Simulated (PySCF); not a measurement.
# C4H7BO2: a tour of settings

Which settings matter for C4H7BO2 (`C=C=C(C)B(O)O`), and how do bad ones show?

Programs: PySCF 2.14.0, with density-fitted response routines of our own. Each step states its level of theory. These are calculated values for one molecule in the gas phase, unless marked as measured. Atoms count from 0, in the outputs and in this text.

## 1. The starting structure

14 atoms, charge 0, multiplicity 1; geometry from: GFN2-xTB.

Bonds of the start (Å): C0–C1 1.30, C1–C2 1.30, C2–C3 1.51, C2–B4 1.58, B4–O5 1.36, B4–O6 1.35, C0–H7 1.08, C0–H8 1.08, C3–H9 1.09, C3–H10 1.09, C3–H11 1.09, O5–H12 0.96, O6–H13 0.96.

## 2. NMR shieldings: PBE0/pcSseg-1

The job: settings as JSON, then the geometry in Å.

```
{"job": {"kind": "nmr", "xc": "PBE0", "basis": "pcSseg-1"}, "charge": 0, "multiplicity": 1}
C      2.425324     0.444960    -0.367423
C      1.143915     0.402105    -0.178332
C     -0.140154     0.288436     0.017725
C     -1.025422     1.504600     0.137504
B     -0.799377    -1.142761     0.137284
O     -0.096579    -2.297535    -0.046352
O     -2.110669    -1.230251     0.444695
H      2.855218     0.478422    -1.356630
H      3.121764     0.479141     0.455978
H     -0.437950     2.412569     0.251098
H     -1.688195     1.385671     0.990771
H     -1.644380     1.590138    -0.754428
H      0.829078    -2.186067    -0.257918
H     -2.433249    -2.129899     0.503862
```

Level: GIAO PBE0/pcSseg-1 NMR shielding, non-relativistic, gas phase.

Started as:

```
$ OMP_NUM_THREADS=1 python probes_run.py task.json out
```

One launch serves the whole session: the jobs run in the order shown.

Output:

```text
coarse grid: 11944 points
cycle   1  E = -331.3797524094  dE =  9.907e-01  |g| = 8.709e-01  |ddm| = 3.575e+00
cycle   2  E = -331.2775844804  dE =  1.022e-01  |g| = 1.170e+00  |ddm| = 1.439e+00
cycle   3  E = -331.5200270157  dE = -2.424e-01  |g| = 9.212e-02  |ddm| = 8.655e-01
cycle   4  E = -331.5218353307  dE = -1.808e-03  |g| = 3.405e-02  |ddm| = 1.135e-01
cycle   5  E = -331.5220845168  dE = -2.492e-04  |g| = 1.593e-02  |ddm| = 3.967e-02
cycle   6  E = -331.5221430948  dE = -5.858e-05  |g| = 3.062e-03  |ddm| = 1.498e-02
cycle   7  E = -331.5221451128  dE = -2.018e-06  |g| = 7.792e-04  |ddm| = 2.718e-03
final grid: 116064 points
cycle   8  E = -331.5819884020  dE = -3.770e-05  |g| = 8.911e-03  |ddm| = 3.782e-02
cycle   9  E = -331.5819763108  dE =  1.209e-05  |g| = 1.194e-02  |ddm| = 1.600e-02
cycle  10  E = -331.5820057372  dE = -2.943e-05  |g| = 1.391e-03  |ddm| = 9.216e-03
cycle  11  E = -331.5820061736  dE = -4.364e-07  |g| = 2.686e-04  |ddm| = 1.080e-03
cycle  12  E = -331.5820061880  dE = -1.437e-08  |g| = 1.426e-04  |ddm| = 3.455e-04
cycle  13  E = -331.5820061929  dE = -4.905e-09  |g| = 2.293e-05  |ddm| = 1.350e-04
cycle  14  E = -331.5820061930  dE = -9.834e-11  |g| = 9.994e-06  |ddm| = 2.569e-05
converged SCF energy = -331.5820061930

GIAO shielding tensors (ppm)
atom      isotropic    diamagn.    paramagn.     s11        s22        s33       span
  0 C      113.182     263.622    -150.440     27.432    142.012    170.103    142.671
  1 C      -38.101     264.589    -302.690    -80.569    -57.889     24.156    104.725
  2 C       92.113     264.423    -172.310      8.748    102.793    164.797    156.049
  3 C      168.894     245.862     -76.968    159.939    163.873    182.871     22.933
  4 B       74.266     193.997    -119.731     63.316     65.584     93.897     30.582
  5 O      222.082     388.740    -166.658    110.676    264.641    290.930    180.253
  6 O      222.920     386.008    -163.088    128.665    251.920    288.174    159.509
  7 H       26.968      30.754      -3.785     24.908     25.223     30.774      5.866
  8 H       26.950      30.782      -3.832     24.868     25.204     30.778      5.909
  9 H       30.018      29.915       0.103     25.715     28.789     35.549      9.834
 10 H       29.696      29.424       0.271     25.057     28.810     35.220     10.163
 11 H       29.748      29.096       0.652     25.937     27.537     35.770      9.834
 12 H       27.099      33.912      -6.813     19.520     25.747     36.030     16.510
 13 H       27.552      29.829      -2.277     21.559     23.397     37.700     16.141
```

Wall time 16 s (1 thread of INTEL XEON PLATINUM 8581C at 2.10GHz, shared host); peak memory 0.69 GiB.

Shifts follow as δ = σ(reference) − σ, with reference shieldings (ppm) from runs at the same level and on the same kind of geometry: ¹H TMS 31.72, ¹³C TMS 186.9, ¹⁷O H2O 336.1, ¹¹B BF3·OEt2 100.1. The references are single molecules in the gas phase, so shifts against H2O, NH3, PH3, H3PO4 or CFCl3 are not on the usual liquid scales and can be off by tens of ppm. Atoms listed in one row are averaged.

| atoms | environment | σ (ppm) | δ (ppm) | δ scaled to CDCl3 |
| --- | --- | --- | --- | --- |
| C1 | central carbon of an allene | -38.1 | 225.0 | 217.7 |
| C2 | terminal carbon of a cumulated C=C=C unit | 92.1 | 94.8 | 90.6 |
| C0 | terminal carbon of a cumulated C=C=C unit | 113.2 | 73.7 | 70.1 |
| C3 | allylic methyl carbon | 168.9 | 18.0 | 15.7 |
| H7, H8 | hydrogen on a terminal carbon of a cumulated C=C=C unit | 26.96 | 4.76 | 4.59 |
| H12, H13 | hydrogen on an oxygen bonded to B | 27.33 | 4.39 | – |
| H9, H10, H11 | hydrogen on an allylic methyl carbon | 29.82 | 1.90 | 1.89 |
| B4 | boron bonded to C, 2 O | 74.3 | 25.8 | – |
| O5, O6 | oxygen bonded to B, H | 222.5 | 113.6 | – |

The scaled column applies a straight-line fit of computed shieldings to shifts measured in CDCl3 (root-mean-square error 0.16 ppm for H, 1.9 ppm for C).

Charges from the same density, by scheme (e):

| atoms | Mulliken | IAO | Hirshfeld | ESP fit |
| --- | --- | --- | --- | --- |
| C0 | -0.16 | -0.39 | -0.12 | -0.51 |
| C1 | -0.10 | 0.05 | 0.01 | 0.03 |
| C2 | -0.52 | -0.19 | -0.08 | 0.01 |
| C3 | -0.17 | -0.40 | -0.11 | -0.51 |
| B4 | 0.62 | 0.50 | 0.24 | 0.56 |
| O5, O6 | -0.41 | -0.55 | -0.26 | -0.66 |

Mayer bond orders: C0–C1 2.09, C1–C2 1.87, C2–C3 1.07, C2–B4 0.83, B4–O5 1.24, B4–O6 1.26.

## 3. Excited states and response: PBE0/def2-SVPD

Settings changed since step 2:

```diff
@@ -1,2 +1,2 @@
-{"job": {"kind": "nmr", "xc": "PBE0", "basis": "pcSseg-1"}, "charge": 0, "multiplicity": 1}
+{"job": {"kind": "uv", "xc": "PBE0", "basis": "def2-SVPD", "nstates": 6, "ntriplets": 2}, "charge": 0, "multiplicity": 1}
 C      2.425324     0.444960    -0.367423
```

With the program's defaults for keys left out, this is: TDDFT PBE0/def2-SVPD, vertical, gas phase, core orbitals frozen in the response.

Output:

```text
coarse grid: 11944 points
cycle   1  E = -331.2007355319  dE =  9.302e-01  |g| = 8.265e-01  |ddm| = 7.837e+00
cycle   2  E = -331.0759689974  dE =  1.248e-01  |g| = 1.167e+00  |ddm| = 2.305e+00
cycle   3  E = -331.3350711775  dE = -2.591e-01  |g| = 9.356e-02  |ddm| = 1.215e+00
cycle   4  E = -331.3369830046  dE = -1.912e-03  |g| = 3.718e-02  |ddm| = 3.440e-01
cycle   5  E = -331.3373037893  dE = -3.208e-04  |g| = 1.668e-02  |ddm| = 1.180e-01
cycle   6  E = -331.3373704672  dE = -6.668e-05  |g| = 3.053e-03  |ddm| = 3.563e-02
cycle   7  E = -331.3373725825  dE = -2.115e-06  |g| = 7.522e-04  |ddm| = 7.466e-03
final grid: 116064 points
cycle   8  E = -331.3965427882  dE = -3.883e-05  |g| = 8.463e-03  |ddm| = 1.738e-01
cycle   9  E = -331.3965303014  dE =  1.249e-05  |g| = 1.154e-02  |ddm| = 3.524e-02
cycle  10  E = -331.3965594739  dE = -2.917e-05  |g| = 1.323e-03  |ddm| = 1.539e-02
cycle  11  E = -331.3965598811  dE = -4.071e-07  |g| = 2.333e-04  |ddm| = 3.193e-03
cycle  12  E = -331.3965598916  dE = -1.047e-08  |g| = 1.346e-04  |ddm| = 6.019e-04
cycle  13  E = -331.3965598961  dE = -4.552e-09  |g| = 2.228e-05  |ddm| = 2.238e-04
cycle  14  E = -331.3965598962  dE = -1.020e-10  |g| = 9.648e-06  |ddm| = 8.311e-05
converged SCF energy = -331.3965598962

Static polarisability (au): isotropic 72.955, principal 49.558 66.144 103.163

Singlet excitations
state   eV       nm        f      main configurations
  1   5.5816    222.1   0.00026   H-1->L 0.91
  2   5.9095    209.8   0.00031   H->L+1 0.56, H->L+2 0.34
  3   6.4105    193.4   0.20737   H->L 0.88
  4   6.5716    188.7   0.00094   H->L+2 0.60, H->L+1 0.36
  5   6.7486    183.7   0.06772   H-1->L+1 0.86
  6   7.4342    166.8   0.00094   H->L+3 0.95

Triplet excitations (Tamm-Dancoff, eV): 4.2125 4.8729
```

It took 24 s on 1 thread of INTEL XEON PLATINUM 8581C at 2.10GHz, shared host; peak memory 0.83 GiB.

Frontier orbitals and where they lie:

| orbital | eV | atoms |
| --- | --- | --- |
| HOMO−3 | -9.66 | O5 30 %, C3 15 %, C2 14 % |
| HOMO−2 | -9.39 | O5 44 %, O6 42 %, B4 8 % |
| HOMO−1 | -7.71 | C0 38 %, C1 29 %, C2 10 % |
| HOMO | -7.42 | C2 33 %, C1 31 %, C3 8 % |
| LUMO | -0.38 | C1 26 %, C2 22 %, B4 16 % |
| LUMO+1 | 0.00 | B4 32 %, C1 13 %, C0 11 % |
| LUMO+2 | 0.49 | C0 29 %, C1 23 %, B4 13 % |

With each of the 6 states as a Gaussian band of 0.4 eV half-width at 1/e, the curve within the window shown has maxima at 191 nm (ε 9,900) L/(mol cm). Beyond the last state computed it falls off for lack of states. The curve at chosen wavelengths:

```json
{"nm": "160", "ε (L/mol/cm)": "28"}
{"nm": "164", "ε (L/mol/cm)": "90"}
{"nm": "167", "ε (L/mol/cm)": "232"}
{"nm": "171", "ε (L/mol/cm)": "764"}
{"nm": "174", "ε (L/mol/cm)": "1606"}
{"nm": "178", "ε (L/mol/cm)": "3464"}
{"nm": "181", "ε (L/mol/cm)": "5310"}
{"nm": "185", "ε (L/mol/cm)": "7861"}
{"nm": "188", "ε (L/mol/cm)": "9309"}
{"nm": "192", "ε (L/mol/cm)": "9917"}
{"nm": "195", "ε (L/mol/cm)": "9234"}
{"nm": "199", "ε (L/mol/cm)": "7211"}
{"nm": "202", "ε (L/mol/cm)": "5379"}
{"nm": "206", "ε (L/mol/cm)": "3188"}
{"nm": "209", "ε (L/mol/cm)": "1967"}
{"nm": "213", "ε (L/mol/cm)": "930"}
{"nm": "216", "ε (L/mol/cm)": "496"}
{"nm": "220", "ε (L/mol/cm)": "202"}
{"nm": "223", "ε (L/mol/cm)": "101"}
{"nm": "227", "ε (L/mol/cm)": "41"}
{"nm": "230", "ε (L/mol/cm)": "22"}
{"nm": "234", "ε (L/mol/cm)": "11"}
{"nm": "237", "ε (L/mol/cm)": "7"}
{"nm": "241", "ε (L/mol/cm)": "4"}
{"nm": "244", "ε (L/mol/cm)": "2"}
{"nm": "248", "ε (L/mol/cm)": "1"}
```

Ground-state properties from the same run:

| property | computed |
| --- | --- |
| dipole moment (D) | 0.95 |
| polarisability (Å³) | 10.81 |
| HOMO–LUMO gap (eV) | 7.04 |
| −ε(HOMO) (eV) | 7.42 |

## 4. Shielding tensors: PBE0/pcX-1

Settings changed since step 3:

```diff
@@ -1,2 +1,2 @@
-{"job": {"kind": "uv", "xc": "PBE0", "basis": "def2-SVPD", "nstates": 6, "ntriplets": 2}, "charge": 0, "multiplicity": 1}
+{"job": {"kind": "nmr", "xc": "PBE0", "basis": "pcX-1", "pop": false, "scf": {"max_cycle": 86}}, "charge": 0, "multiplicity": 5}
 C      2.425324     0.444960    -0.367423
```

With the program's defaults for keys left out, this is: PBE0/pcX-1.

Output:

```text
KeyError: 'Element h (Z=1) not found in basis pcX-1 version 1'
```

Wall time 0.02 s (1 thread of INTEL XEON PLATINUM 8581C at 2.10GHz, shared host).

**What went wrong.** The basis pcX-1 has no functions for an element of the molecule, so the input was refused before any integral. Besides, the multiplicity was changed in this input. The remedy is to choose a basis that covers all elements, and undo the other change.

## 5. Nuclear shieldings: OLYP/cc-pVDZ

Settings changed since step 4:

```diff
@@ -1,2 +1,2 @@
-{"job": {"kind": "nmr", "xc": "PBE0", "basis": "pcX-1", "pop": false, "scf": {"max_cycle": 86}}, "charge": 0, "multiplicity": 5}
+{"job": {"kind": "nmr", "xc": "OLYP", "basis": "cc-pVDZ", "pop": true, "scf": {"aux": "def2-qzvpp-jkfit"}}, "charge": 0, "multiplicity": 1}
 C      2.425324     0.444960    -0.367423
```

Method: GIAO OLYP/cc-pVDZ NMR shielding, non-relativistic, gas phase.

Output:

```text
final grid: 116064 points
cycle   1  E = -331.6769308395  dE =  9.060e-01  |g| = 1.038e+00  |ddm| = 8.108e+00
cycle   2  E = -331.2401013384  dE =  4.368e-01  |g| = 1.782e+00  |ddm| = 4.131e+00
cycle   3  E = -331.8853753775  dE = -6.453e-01  |g| = 2.130e-01  |ddm| = 2.626e+00
cycle   4  E = -331.8960042146  dE = -1.063e-02  |g| = 9.684e-02  |ddm| = 4.912e-01
cycle   5  E = -331.8978624733  dE = -1.858e-03  |g| = 5.486e-02  |ddm| = 2.004e-01
cycle   6  E = -331.8986389341  dE = -7.765e-04  |g| = 7.633e-03  |ddm| = 8.957e-02
cycle   7  E = -331.8986502889  dE = -1.135e-05  |g| = 4.477e-03  |ddm| = 1.735e-02
cycle   8  E = -331.8986552894  dE = -5.001e-06  |g| = 1.195e-03  |ddm| = 7.432e-03
cycle   9  E = -331.8986556621  dE = -3.727e-07  |g| = 3.464e-04  |ddm| = 2.443e-03
cycle  10  E = -331.8986556906  dE = -2.857e-08  |g| = 1.420e-04  |ddm| = 6.698e-04
cycle  11  E = -331.8986556937  dE = -3.070e-09  |g| = 7.309e-05  |ddm| = 2.798e-04
cycle  12  E = -331.8986556949  dE = -1.172e-09  |g| = 1.184e-05  |ddm| = 1.130e-04
cycle  13  E = -331.8986556949  dE = -1.523e-11  |g| = 7.497e-06  |ddm| = 2.734e-05
converged SCF energy = -331.8986556949

GIAO shielding tensors (ppm)
atom      isotropic    diamagn.    paramagn.     s11        s22        s33       span
  0 C      130.013     271.201    -141.188     53.676    153.614    182.748    129.072
  1 C       -6.466     251.606    -258.072    -39.173    -20.620     40.395     79.567
  2 C      106.708     262.708    -156.001     35.745    113.497    170.881    135.136
  3 C      176.273     247.112     -70.839    166.286    172.113    190.419     24.133
  4 B       87.585     209.068    -121.483     77.343     80.255    105.157     27.814
  5 O      232.982     381.057    -148.076    125.372    270.742    302.830    177.458
  6 O      237.686     374.449    -136.763    149.653    260.590    302.814    153.161
  7 H       27.356      32.911      -5.554     25.436     25.811     30.822      5.386
  8 H       27.326      32.982      -5.656     25.389     25.762     30.826      5.437
  9 H       30.235      30.762      -0.526     26.377     29.196     35.132      8.755
 10 H       29.913      30.462      -0.549     25.537     29.350     34.852      9.315
 11 H       29.971      30.191      -0.220     26.536     27.944     35.435      8.899
 12 H       27.593      35.373      -7.780     20.477     26.523     35.780     15.303
 13 H       28.323      29.746      -1.423     23.133     24.334     37.501     14.368
```

It took 20 s on 1 thread of INTEL XEON PLATINUM 8581C at 2.10GHz, shared host; peak memory 0.55 GiB.

Key values: δ C1 201.5, C2 88.4, C0 65.1, C3 18.8, H7 4.42, H12 3.80 ppm (means over like atoms).

(Continued in part 2 of 2.)

Hardware for the timed runs behind this: one thread of Intel Xeon Platinum 8581C. The machines were shared with other jobs.
